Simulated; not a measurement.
# PtPb3: one candidate structure, part 2 of 4

Where does PtPb3 go from the start given, K3N type (P6_3/mcm, No. 193)?

DFT PBE, scalar-relativistic, plane waves, PAW. Earlier steps stand in the parts before.

## Step 3: Rough relaxation on the coarse mesh (candidate A)

Input file input.yaml:

```yaml
crystal:
  lattice:
    - [6.9579085439, 0.0, 0.0]
    - [-3.478954272, 6.0257255562, 0.0]
    - [0.0, 0.0, 6.7740997976]
  atoms:
    - { symbol: Pt, position: [0.0, 0.0, 0.0] }
    - { symbol: Pt, position: [0.0, 0.0, 0.5] }
    - { symbol: Pb, position: [0.26, 0.0, 0.25] }
    - { symbol: Pb, position: [0.26, 0.26, 0.75] }
    - { symbol: Pb, position: [0.0, 0.26, 0.25] }
    - { symbol: Pb, position: [0.74, 0.0, 0.75] }
    - { symbol: Pb, position: [0.74, 0.74, 0.25] }
    - { symbol: Pb, position: [0.0, 0.74, 0.75] }
basis:
  ecutwfc: 420
kpoints:
  mp_grid: { grid: [3, 3, 4] }
hamiltonian:
  xc: pbe
scf:
  occupations: { method: gaussian, width: 0.1 }
  lower_state_search: "off"
output:
  forces: true
  stress: true
  eigenvalues: true
relax:
  adjacent_minimum: "off"
  f_tol: 0.04
  max_steps: 70
  cell: { stress_tol: 0.4 }
```

On the command line:

```sh
dft run input.yaml --threads 1 --pin off --max-ram 2560MiB --backend cpu --events-out ev --progress --plain --runs-dir out
```

Output:

```text
Warning: RAYON_NUM_THREADS=1 ignored (pool sized by the plan → 1); use --threads N
Engine: dft, aarch64-unknown-linux-gnu
Pseudopotentials: kind: paw
Pseudopotential: Pt, paw, valence charge 18, recommended cutoff 420 eV (normal), Pt.paw
Pseudopotential: Pb, paw, valence charge 14, recommended cutoff 420 eV (normal), Pb.paw
Functional definition: PBE
  parameter kappa = 0.804
  parameter beta = 0.06672455060314922
  exchange = pbe_x(kappa = kappa, mu = beta*pi^2/3)
  correlation = pbe_c(beta = beta)
Crystal: 8 atoms, lattice volume = 284.014 Å³
Basis set: ecut = 420 eV, 5561 PW (Γ), exchange–correlation on 96×96×96 points (8 copies of the dense FFT grid, shifted against one another)
Bands: 72, of which v1, the nominal top of the filled ones, is band 60 counted from 1 (59 counted from 0)
Symmetry: 24 space group operations
Space group: P63/mcm (ITA 193), of the structure as read, at distance tolerance 6.6e-5 Å
k-points: 9 of 36
Non-local potential: Pt, projectors of the file, l = 0: 3, l = 1: 2, l = 2: 2, l = 3: 1
Non-local potential: Pb, projectors of the file, l = 0: 2, l = 1: 2, l = 2: 2, l = 3: 2
PAW form: soft (Blöchl's): semilocal exchange-correlation on the pseudo side does not see the compensation charge
PAW one-centre angular grid: Pt, 590 points (default); XC on 64 Gauss nodes
PAW one-centre angular grid: Pb, 590 points (default); XC on 64 Gauss nodes
Initial density: superposition of atomic densities (neutral atoms: chi_scale 0, normalization atom), corrected by the library's trained network
Initial wavefunctions: pseudopotential atomic-orbital guess
Functional: x = pbe(κ = 0.804, μ = 0.2195149727645171), c = pbe(β = 0.06672455060314922)
SCF iter   1: F=—  HF=-96476.501902 eV  |F-HF|=—  |Δ(HF+E_count)|=         —  Δρ=3.34e-3  dr2=3.33e-2  ethr=1.77e-3  ⟨swp⟩=9.4  Hψ=3177  notcnv=0  defer=9
preconditioner: auto → LDOS  [insulator: Δε(μ)=0.142 eV  Ē_g=14.719 eV  σ=0.100 eV  W_gap=0.68  n_scr=70 (ndim 8)  ℏωp=22.5 eV  f_vac=0.156  D(μ)=4.63/eV (n_scr^D=20)  ε∞_Penn≈3.3  β→1.0]
SCF iter   2: F=—  HF=-96476.502174 eV  |F-HF|=—  |Δ(HF+E_count)|=   2.73e-4  Δρ=2.69e-3  dr2=2.15e-2  ethr=2.78e-5  ⟨swp⟩=2.3  Hψ=1320  notcnv=0  defer=24
SCF iter   3: F=—  HF=-96476.497144 eV  |F-HF|=—  |Δ(HF+E_count)|=   5.03e-3  Δρ=4.29e-4  dr2=1.08e-3  ethr=1.79e-5  ⟨swp⟩=2.0  Hψ=1132  notcnv=0  defer=24
SCF iter   4: F=—  HF=-96476.497252 eV  |F-HF|=—  |Δ(HF+E_count)|=   1.08e-4  Δρ=2.21e-4  dr2=1.61e-4  ethr=9.02e-7  ⟨swp⟩=3.0  Hψ=1117  notcnv=0  defer=24
SCF iter   5: F=—  HF=-96476.497221 eV  |F-HF|=—  |Δ(HF+E_count)|=   3.13e-5  Δρ=3.53e-5  dr2=3.38e-6  ethr=1.34e-7  ⟨swp⟩=2.1  Hψ=1096  notcnv=0  defer=24
SCF iter   6: F=—  HF=-96476.497120 eV  |F-HF|=—  |Δ(HF+E_count)|=   1.01e-4  Δρ=9.24e-6  dr2=2.15e-7  ethr=2.81e-9  ⟨swp⟩=3.7  Hψ=1298  notcnv=0  defer=24
SCF iter   7: F=-96476.497120 eV  HF=-96476.497120 eV  |F-HF|=1.03e-8  |Δ(HF+E_count)|=   3.10e-7  Δρ=2.19e-6  dr2=1.31e-8  ethr=8.33e-11  ⟨swp⟩=13.4  Hψ=3288  notcnv=0
SCF 1 converged in 7 iterations: F = -96476.497120 eV  dr2 = 1.31e-8
relax step   1: F+E_penalty+E_count = -96476.49712031 eV  Δ(F+E_penalty+E_count) = +0.000e0 eV  max|allowed force component| = 7.116e0 eV/Å  Δτ_max = 0.0000 Å  P = +22.126 GPa  Ω = 284.014 Å³  (7 SCF iters, dr2 threshold 1.00e-7 eV, accepted)
Crystal: 8 atoms, lattice volume = 303.670 Å³
Basis set: ecut = 420 eV, 5933 PW (Γ), exchange–correlation on 96×96×96 points (8 copies of the dense FFT grid, shifted against one another)
Initial density: handed on by an earlier stage of this run
Initial wavefunctions: those handed on with the density
iter 1 solved again at ethr=1.16e-4 eV; its pass at ethr=3.10e-3 eV (dr2=1.39e-1 eV) is discarded
SCF iter   1: F=—  HF=-96482.744036 eV  |F-HF|=—  |Δ(HF+E_count)|=         —  Δρ=7.78e-3  dr2=1.40e-1  ethr=1.16e-4  ⟨swp⟩=1.8  Hψ=3515  notcnv=0
preconditioner: auto → LDOS  [metal: Δε(μ)=0.024 eV  Ē_g=13.896 eV  σ=0.100 eV  W_gap=0.14  n_scr=70 (ndim 8)  ℏωp=21.7 eV  f_vac=0.102  D(μ)=11.14/eV (n_scr^D=82)  β→1.0]
SCF iter   2: F=—  HF=-96482.738941 eV  |F-HF|=—  |Δ(HF+E_count)|=   5.09e-3  Δρ=2.56e-3  dr2=2.50e-2  ethr=1.16e-4  ⟨swp⟩=2.0  Hψ=1223  notcnv=0
SCF iter   3: F=—  HF=-96482.741594 eV  |F-HF|=—  |Δ(HF+E_count)|=   2.65e-3  Δρ=1.68e-3  dr2=1.17e-2  ethr=2.08e-5  ⟨swp⟩=2.0  Hψ=1188  notcnv=0
SCF iter   4: F=—  HF=-96482.739113 eV  |F-HF|=—  |Δ(HF+E_count)|=   2.48e-3  Δρ=5.70e-4  dr2=1.47e-3  ethr=9.77e-6  ⟨swp⟩=3.0  Hψ=1205  notcnv=0
SCF iter   5: F=—  HF=-96482.738966 eV  |F-HF|=—  |Δ(HF+E_count)|=   1.47e-4  Δρ=1.97e-4  dr2=1.47e-4  ethr=1.22e-6  ⟨swp⟩=2.0  Hψ=1123  notcnv=0
SCF iter   6: F=—  HF=-96482.738818 eV  |F-HF|=—  |Δ(HF+E_count)|=   1.48e-4  Δρ=2.88e-5  dr2=3.74e-6  ethr=1.23e-7  ⟨swp⟩=2.7  Hψ=1114  notcnv=0
SCF iter   7: F=-96482.738819 eV  HF=-96482.738819 eV  |F-HF|=4.66e-7  |Δ(HF+E_count)|=   9.25e-7  Δρ=1.07e-5  dr2=7.16e-7  ethr=6.67e-10  ⟨swp⟩=8.3  Hψ=2996  notcnv=0
SCF 2 converged in 7 iterations: F = -96482.738819 eV  dr2 = 7.16e-7
relax step   2: F+E_penalty+E_count = -96482.73881870 eV  Δ(F+E_penalty+E_count) = -6.242e0 eV  max|allowed force component| = 1.791e0 eV/Å  Δτ_max = 0.1950 Å  P = +3.225 GPa  Ω = 303.670 Å³  energy of the carried Pulay correction = -3.303e-3 eV  (7 SCF iters, dr2 threshold 8.00e-7 eV, accepted)
Crystal: 8 atoms, lattice volume = 271.160 Å³
Basis set: ecut = 420 eV, 5267 PW (Γ), exchange–correlation on 96×96×96 points (8 copies of the dense FFT grid, shifted against one another)
iter 1 solved again at ethr=9.97e-5 eV; its pass at ethr=3.10e-3 eV (dr2=1.20e-1 eV) is discarded
SCF iter   1: F=—  HF=-96484.130568 eV  |F-HF|=—  |Δ(HF+E_count)|=         —  Δρ=7.26e-3  dr2=1.20e-1  ethr=9.97e-5  ⟨swp⟩=1.7  Hψ=3691  notcnv=0
preconditioner: auto → LDOS  [insulator: Δε(μ)=0.157 eV  Ē_g=13.908 eV  σ=0.100 eV  W_gap=0.65  n_scr=70 (ndim 8)  ℏωp=23.0 eV  f_vac=0.024  D(μ)=4.66/eV (n_scr^D=20)  ε∞_Penn≈3.7  β→1.0]
SCF iter   2: F=—  HF=-96484.113704 eV  |F-HF|=—  |Δ(HF+E_count)|=   1.69e-2  Δρ=3.28e-3  dr2=3.91e-2  ethr=9.97e-5  ⟨swp⟩=2.1  Hψ=1224  notcnv=0
SCF iter   3: F=—  HF=-96484.104531 eV  |F-HF|=—  |Δ(HF+E_count)|=   9.17e-3  Δρ=1.22e-3  dr2=5.33e-3  ethr=3.26e-5  ⟨swp⟩=2.0  Hψ=1142  notcnv=0
SCF iter   4: F=—  HF=-96484.103154 eV  |F-HF|=—  |Δ(HF+E_count)|=   1.38e-3  Δρ=2.95e-4  dr2=2.46e-4  ethr=4.44e-6  ⟨swp⟩=2.0  Hψ=1097  notcnv=0
SCF iter   5: F=—  HF=-96484.102997 eV  |F-HF|=—  |Δ(HF+E_count)|=   1.57e-4  Δρ=6.93e-5  dr2=1.59e-5  ethr=2.05e-7  ⟨swp⟩=2.0  Hψ=1116  notcnv=0
SCF iter   6: F=-96484.103002 eV  HF=-96484.103002 eV  |F-HF|=1.39e-7  |Δ(HF+E_count)|=   4.46e-6  Δρ=1.30e-5  dr2=5.46e-7  ethr=6.67e-10  ⟨swp⟩=6.1  Hψ=3132  notcnv=0
SCF 3 converged in 6 iterations: F = -96484.103002 eV  dr2 = 5.46e-7
relax step   3: F+E_penalty+E_count = -96484.10300191 eV  Δ(F+E_penalty+E_count) = -1.364e0 eV  max|allowed force component| = 1.163e0 eV/Å  Δτ_max = 0.1946 Å  P = +0.844 GPa  Ω = 271.160 Å³  energy of the carried Pulay correction = +2.287e-3 eV  (6 SCF iters, dr2 threshold 8.00e-7 eV, accepted)
[... 11 lines left out ...]
relax step   4: F+E_penalty+E_count = -96485.03920941 eV  Δ(F+E_penalty+E_count) = -9.362e-1 eV  max|allowed force component| = 6.451e-1 eV/Å  Δτ_max = 0.1945 Å  P = +0.157 GPa  Ω = 241.767 Å³  energy of the carried Pulay correction = +7.937e-3 eV  (6 SCF iters, dr2 threshold 8.00e-7 eV, accepted)
[... 11 lines left out ...]
relax step   5: F+E_penalty+E_count = -96485.27052422 eV  Δ(F+E_penalty+E_count) = -2.313e-1 eV  max|allowed force component| = 7.650e-3 eV/Å  Δτ_max = 0.1926 Å  P = +2.400 GPa  Ω = 214.651 Å³  energy of the carried Pulay correction = +1.374e-2 eV  (6 SCF iters, dr2 threshold 8.00e-7 eV, accepted)
[... 12 lines left out ...]
relax step   6: F+E_penalty+E_count = -96485.35550367 eV  Δ(F+E_penalty+E_count) = -8.498e-2 eV  max|allowed force component| = 3.006e-2 eV/Å  Δτ_max = 0.0426 Å  P = -0.344 GPa  Ω = 226.396 Å³  energy of the carried Pulay correction = +1.115e-2 eV  (6 SCF iters, dr2 threshold 8.00e-7 eV, accepted)
[... 13 lines left out ...]
relax step   7: F+E_penalty+E_count = -96485.34878285 eV  Δ(F+E_penalty+E_count) = +6.721e-3 eV  max|allowed force component| = 3.062e-2 eV/Å  Δτ_max = 0.0000 Å  P = -0.368 GPa  Ω = 226.396 Å³  stress off target by 4.04e-1 GPa  SCF on the basis re-selected at this cell (its energy is not comparable with the rows above)  (6 SCF iters)
[... 14 lines left out ...]
relax step   8: F+E_penalty+E_count = -96485.35350154 eV  Δ(F+E_penalty+E_count) = -4.719e-3 eV  max|allowed force component| = 3.685e-3 eV/Å  Δτ_max = 0.0137 Å  P = -0.060 GPa  Ω = 224.103 Å³  energy of the carried Pulay correction = +4.009e-4 eV  (6 SCF iters, dr2 threshold 4.09e-7 eV, accepted)
iter 1 solved again at ethr=2.88e-8 eV; its pass at ethr=3.10e-3 eV (dr2=3.46e-5 eV) is discarded
SCF iter   1: F=—  HF=-96485.353233 eV  |F-HF|=—  |Δ(HF+E_count)|=         —  Δρ=1.82e-5  dr2=1.41e-7  ethr=2.88e-8  ⟨swp⟩=3.8  Hψ=4592  notcnv=0
preconditioner: auto → Resta (q_TF=auto, 2.459 Å⁻¹)  ε∞=4.1  [insulator: Δε(μ)=0.154 eV  Ē_g=14.264 eV  σ=0.100 eV  W_gap=0.56  n_scr=58 (ndim 8)  ℏωp=25.3 eV  f_vac=0.000  D(μ)=4.67/eV (n_scr^D=20)  ε∞_Penn≈4.1]
SCF iter   2: F=—  HF=-96485.353086 eV  |F-HF|=—  |Δ(HF+E_count)|=   1.47e-4  Δρ=9.10e-6  dr2=3.08e-8  ethr=1.17e-10  ⟨swp⟩=2.1  Hψ=1192  notcnv=0
iter 3 did not close the SCF: its close was put off for the readings that it lacked (scf_convergence_deferred on its scf_iter line)
SCF iter   3: F=-96485.353086 eV  HF=-96485.353086 eV  |F-HF|=5.68e-10  |Δ(HF+E_count)|=   2.39e-8  Δρ=1.23e-6  dr2=7.06e-10  ethr=2.57e-11  ⟨swp⟩=2.0  Hψ=1131  notcnv=0
iter 4 did not close the SCF: its close was put off for the readings that it lacked (scf_convergence_deferred on its scf_iter line)
SCF iter   4: F=-96485.353086 eV  HF=-96485.353086 eV  |F-HF|=0.00e0  |Δ(HF+E_count)|=  6.98e-10  Δρ=1.06e-7  dr2=1.80e-11  ethr=1.00e-12  ⟨swp⟩=2.0  Hψ=854  notcnv=0
iter 5 did not close the SCF: its close was put off for the readings that it lacked (scf_convergence_deferred on its scf_iter line)
SCF iter   5: F=-96485.353086 eV  HF=-96485.353086 eV  |F-HF|=0.00e0  |Δ(HF+E_count)|=    0.00e0  Δρ=2.14e-8  dr2=1.01e-12  ethr=1.00e-12  ⟨swp⟩=1.0  Hψ=648  notcnv=0
iter 6 did not close the SCF: its close was put off for the readings that it lacked (scf_convergence_deferred on its scf_iter line)
SCF iter   6: F=-96485.353086 eV  HF=-96485.353086 eV  |F-HF|=1.46e-11  |Δ(HF+E_count)|=  2.91e-11  Δρ=6.54e-9  dr2=9.65e-14  ethr=1.00e-12  ⟨swp⟩=1.0  Hψ=648  notcnv=0
SCF iter   7: F=-96485.353086 eV  HF=-96485.353086 eV  |F-HF|=4.37e-11  |Δ(HF+E_count)|=  2.91e-11  Δρ=1.54e-9  dr2=5.62e-15  ethr=1.00e-12  ⟨swp⟩=2.3  Hψ=1577  notcnv=0
SCF 9 converged in 7 iterations: F = -96485.353086 eV  dr2 = 5.62e-15
relax step   9: F+E_penalty+E_count = -96485.35308614 eV  Δ(F+E_penalty+E_count) = +4.154e-4 eV  max|allowed force component| = 3.712e-3 eV/Å  Δτ_max = 0.0000 Å  P = -0.059 GPa  Ω = 224.103 Å³  stress off target by 7.28e-2 GPa  SCF on the basis re-selected at this cell (its energy is not comparable with the rows above)  (7 SCF iters)
basis re-selected at this cell: Δ(F+E_penalty+E_count) = +4.154e-4 eV, ΔP = +0.001 GPa vs the last step (what re-selecting the basis moved, of the pressure what is left beyond the Pulay correction that the steps carried, after the strain that the cell walked since its last selection, with what the two solves' SCF thresholds leave and, on support functions, any second-order correction that the steps lacked; it is no measure of the basis error at this ecutwfc). This SCF's stress stands 7.28e-2 GPa from its target on what of the cell is left free (relax.cell.stress_tol is 4.00e-1 GPa) and its largest allowed force component is 3.71e-3 eV/Å (relax.f_tol is 4.00e-2 eV/Å): within both
SCF converged after 7 iterations
Free energy (F): -96485.353086 eV
Harris-Foulkes:  -96485.353086 eV  (|F-HF|=4.37e-11)
Internal energy: -96485.329736 eV  (E = F + TS)
E sigma→0 (E₀):  -96485.341411 eV
Entropy (-TS):   -0.023350 eV (-2.919 meV/atom)
Fermi energy:    11.729662 eV
--- Per-component energies (eV) ---
  E_band       = -815.834507
  E_kinetic    = 3012.370295
  E_local      = -11795.908955  (includes V_loc(G=0)·N_el)
  E_nonlocal   = 2500.637908
  E_hartree    = 4731.546366
  E_xc         = -1845.360026
  E_vxc        = -1397.212039  (∫ρ·V_xc dr)
  E_paw        = -81349.525445  (= ΣΔE_a)
  E_vpaw       = -2598.815105  (= ΣTr[D̂ρ^β])
  E_aug_tail   = 0.000652  (compensation charges beyond the density's cutoff)
  E_ewald      = -11739.090532
  E_smearing   = -0.023350  (= −TS)
  E_closure    = 0.000000  (closes the sum)
  Σ components = -96485.353086   (vs F -96485.353086, Δ=0.00e0)
--- Forces (eV/Å), atoms counted from 1 ---
  atom   1  Pt     0.00000000     0.00000000     0.00000000
  atom   2  Pt     0.00000000    -0.00000000    -0.00000000
  atom   3  Pb     0.00371250     0.00000000    -0.00000000
  atom   4  Pb     0.00185625     0.00321512    -0.00000000
  atom   5  Pb    -0.00185625     0.00321512    -0.00000000
  atom   6  Pb    -0.00371250    -0.00000000     0.00000000
  atom   7  Pb    -0.00185625    -0.00321512     0.00000000
  atom   8  Pb     0.00185625    -0.00321512     0.00000000
  max |Σ_I F_I| component: 3.77e-17 eV/Å
--- Stress (GPa, compression-positive) ---
       -0.052258      -0.000000      -0.000000
       -0.000000      -0.052258      -0.000000
       -0.000000      -0.000000      -0.072814
  P = ⅓ Tr σ = -0.0591 GPa (-0.591 kbar)
--- Band table (eV; the first three rows and the last of 9) ---
  k-point 0: bands = ["-86.3011", "-86.2991", "-40.6036", "-40.5621", "-40.5621", "-40.5558", "-40.5558", "-40.5322", "-5.3355", "-5.3247", "-5.2961", "-5.2908", "-5.2908", "-5.2709", "-5.2656", "-5.2656", "-5.2518", "-5.2518", "-5.2269", "-5.2269", "-5.2098", "-5.2098", "-5.2014", "-5.2014", "-5.1901", "-5.1901", "-5.1857", "-5.1849", "-5.1638", "-5.1599", "-5.1570", "-5.1476", "-5.1476", "-5.1213", "-5.1213", "-5.1007", "-5.0873", "-5.0873", "0.4961", "3.3099", "3.5248", "3.5248", "4.4217", "4.4217", "6.8268", "6.8447", "7.6016", "7.6016", "8.4907", "8.4907", "8.7865", "9.0530", "9.1862", "9.1862", "9.6373", "9.6373", "10.3839", "10.3839", "11.0295", "11.3992", "11.6569", "12.5839", "12.5839", "13.0451", "13.0451", "13.3878", "13.3878", "14.3269", "16.0311", "16.9688", "17.1824", "17.1824"]
  k-point 1: bands = ["-86.3008", "-86.2994", "-40.5932", "-40.5612", "-40.5612", "-40.5568", "-40.5568", "-40.5427", "-5.3182", "-5.3113", "-5.2987", "-5.2925", "-5.2925", "-5.2837", "-5.2837", "-5.2596", "-5.2596", "-5.2539", "-5.2539", "-5.2518", "-5.1940", "-5.1940", "-5.1936", "-5.1909", "-5.1900", "-5.1900", "-5.1808", "-5.1808", "-5.1776", "-5.1609", "-5.1585", "-5.1482", "-5.1482", "-5.1175", "-5.1052", "-5.1052", "-5.0834", "-5.0834", "0.7476", "2.5668", "3.6522", "3.6522", "4.2906", "4.2906", "7.2074", "7.7397", "7.7397", "7.8591", "8.4779", "8.4779", "9.0492", "9.1477", "9.2106", "9.2106", "9.2750", "9.2750", "10.0752", "10.3374", "10.3374", "10.7950", "11.2546", "11.3515", "11.3515", "14.1096", "14.1096", "14.7477", "14.9925", "14.9925", "16.0754", "17.0462", "17.2703", "17.2703"]
  k-point 2: bands = ["-86.3001", "-86.3001", "-40.5680", "-40.5680", "-40.5590", "-40.5590", "-40.5590", "-40.5590", "-5.3059", "-5.3059", "-5.2961", "-5.2961", "-5.2961", "-5.2961", "-5.2661", "-5.2661", "-5.2661", "-5.2661", "-5.2522", "-5.2522", "-5.2145", "-5.2145", "-5.1942", "-5.1942", "-5.1942", "-5.1942", "-5.1702", "-5.1702", "-5.1523", "-5.1523", "-5.1523", "-5.1523", "-5.1466", "-5.1466", "-5.0860", "-5.0860", "-5.0860", "-5.0860", "1.4806", "1.4806", "3.9688", "3.9688", "3.9688", "3.9688", "8.1265", "8.1265", "8.1265", "8.1265", "8.2697", "8.2697", "9.1696", "9.1696", "9.1813", "9.1813", "9.1813", "9.1813", "9.7869", "9.7869", "10.4925", "10.4925", "10.4925", "10.4925", "12.1421", "12.1421", "15.8331", "15.8331", "15.8331", "15.8331", "17.5622", "17.5622", "17.5622", "17.5622"]
  k-point 8: bands = ["-86.3001", "-86.3001", "-40.5680", "-40.5680", "-40.5590", "-40.5590", "-40.5590", "-40.5590", "-5.3405", "-5.3405", "-5.3405", "-5.3405", "-5.3047", "-5.3047", "-5.2749", "-5.2749", "-5.2749", "-5.2749", "-5.2529", "-5.2529", "-5.2068", "-5.2068", "-5.1868", "-5.1868", "-5.1868", "-5.1868", "-5.1519", "-5.1519", "-5.1233", "-5.1233", "-5.1233", "-5.1233", "-5.1086", "-5.1086", "-5.1086", "-5.1086", "-5.0913", "-5.0913", "2.8009", "2.8009", "2.8009", "2.8009", "3.0236", "3.0236", "7.9784", "7.9784", "7.9784", "7.9784", "8.4008", "8.4008", "8.9390", "8.9390", "8.9390", "8.9390", "8.9827", "8.9827", "11.2723", "11.2723", "11.2723", "11.2723", "13.5539", "13.5539", "13.5539", "13.5539", "14.0206", "14.0206", "14.9005", "14.9005", "15.3563", "15.3563", "15.3563", "15.3563"]
--- Relaxed structure (7 steps of the walk, 7 accepted, 2 SCFs on fresh bases) ---
  F+E_penalty+E_count = -96485.35308614 eV   max|allowed force component| = 3.712e-3 eV/Å   (the final SCF, on the basis selected at the relaxed cell)
  cell:  # Å, volume = 224.1031 Å³
    - [6.4611095981622455, 2.6806372897539886e-11, -4.756813256724024e-34]
    - [-3.2305547991043375, 5.595485048630567, 1.944499413153905e-33]
    - [-4.631151375001778e-34, 1.9186198553578795e-33, 6.198733792127384]
  atoms:
    - { symbol: Pt, position: [2.5966502807115936e-18, 1.0795734014381306e-18, 4.785849293511222e-34] }
    - { symbol: Pt, position: [2.596650280711594e-18, 1.0795734014381325e-18, 0.5] }
    - { symbol: Pb, position: [0.3674741395785631, 3.1812083592702553e-18, 0.25] }
    - { symbol: Pb, position: [0.36747413957856306, 0.367474139578563, 0.75] }
    - { symbol: Pb, position: [-5.551115123125783e-17, 0.36747413957856306, 0.25] }
    - { symbol: Pb, position: [0.632525860421437, -1.0220615565761857e-18, 0.75] }
    - { symbol: Pb, position: [0.632525860421437, 0.632525860421437, 0.25] }
    - { symbol: Pb, position: [-7.482467322513032e-35, 0.6325258604214369, 0.75] }
```

It took 2 min on 1 thread of Arm Neoverse V1, shared host; peak memory 0.58 GiB.

The steps of the relaxation:

```
step  energy from step 1 (eV/cell)  largest force component (eV/Å)  pressure (GPa)  volume (Å³)
   1                        0.0000                          7.1159           22.13       284.01
   2                       -6.2417                          1.7914            3.22       303.67
   3                       -7.6059                          1.1634            0.84       271.16
   4                       -8.5421                          0.6451            0.16       241.77
   5                       -8.7734                          0.0076            2.40       214.65
   6                       -8.8584                          0.0301           -0.34       226.40
   7                       -8.8517                          0.0306           -0.37       226.40
   8                       -8.8564                          0.0037           -0.06       224.10
   9                       -8.8560                          0.0037           -0.06       224.10
```

Step 1 is the start. Steps 7, 9 each repeat the geometry before them on a plane-wave basis chosen anew, so the energy can jump there without any move.

|  | before | after | change |
| --- | --- | --- | --- |
| a (Å) | 6.958 | 6.461 | -7.1 % |
| b (Å) | 6.958 | 6.461 | -7.1 % |
| c (Å) | 6.774 | 6.199 | -8.5 % |
| volume (Å³/atom) | 35.50 | 28.01 | -21.1 % |
| shortest distance (Å) | 2.478 | 2.835 | +14.4 % |
| space group (0.01 Å) | P6_3/mcm | P6_3/mcm | same |

The run keeps the 24 symmetry operations of the start, so it could not have lowered the symmetry.

[end of part 2 of 4]
